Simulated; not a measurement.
# MnSiNi: the cost of one run

Computed with an electronic-structure code (DFT PBE, scalar-relativistic, plane waves, PAW, unless a step's input says otherwise).

**1. Starting point**

It takes space group P4/mmm (No. 123, tetragonal). Conventional cell: a = 3.420 Å, b = 3.420 Å, c = 3.685 Å, α = 90.00°, β = 90.00°, γ = 90.00°. Mn (site symmetry 4/mmm) has 4 Ni at 2.42 Å as nearest neighbours. Si (site symmetry 4/mmm) is surrounded by 2 Ni at 1.84 Å. Around Ni (site symmetry 4/mmm) lie 2 Si at 1.84 Å.

Coordinates:

```
Mn Si Ni
1.0
     3.42019    0.00000    0.00000
     0.00000    3.42019    0.00000
     0.00000    0.00000    3.68542
Mn Si Ni
1 1 1
Direct
  0.00000 0.00000 0.00000
  0.50000 0.50000 0.50000
  0.50000 0.50000 0.00000
```

A structure generator made this guess: random cell by space group and Wyckoff sites (P4/mmm, No. 123). Lengths come from tabulated atomic sizes and are only a guess.

**2. The guess as it stands, on a coarse mesh**

input.yaml

```yaml
crystal:
  lattice:
    - [3.4201891, 0.0, 0.0]
    - [0.0, 3.4201891, 0.0]
    - [0.0, 0.0, 3.68542377]
  atoms:
    - { symbol: Mn, position: [0.0, 0.0, 0.0], spin: 4.0 }
    - { symbol: Si, position: [0.5, 0.5, 0.5] }
    - { symbol: Ni, position: [0.5, 0.5, 0.0], spin: -2.0 }
basis:
  ecutwfc: 420
kpoints:
  mp_grid: { grid: [6, 6, 6] }
hamiltonian:
  xc: pbe
scf:
  occupations: { method: gaussian, width: 0.1 }
  lower_state_search: "off"
output:
  forces: true
  stress: true
  eigenvalues: true
  populations: true
magnetization:
  spin_polarized: true
```

The run is started by

```
$ dft run input.yaml --threads 1 --pin off --max-ram 2560MiB --backend cpu --events-out ev --progress --plain --runs-dir out
```

What time and memory should one allow on 1 thread of AMD EPYC 7R43 (Zen 3), shared host?

About 11 s, with a peak of 0.42 GiB.
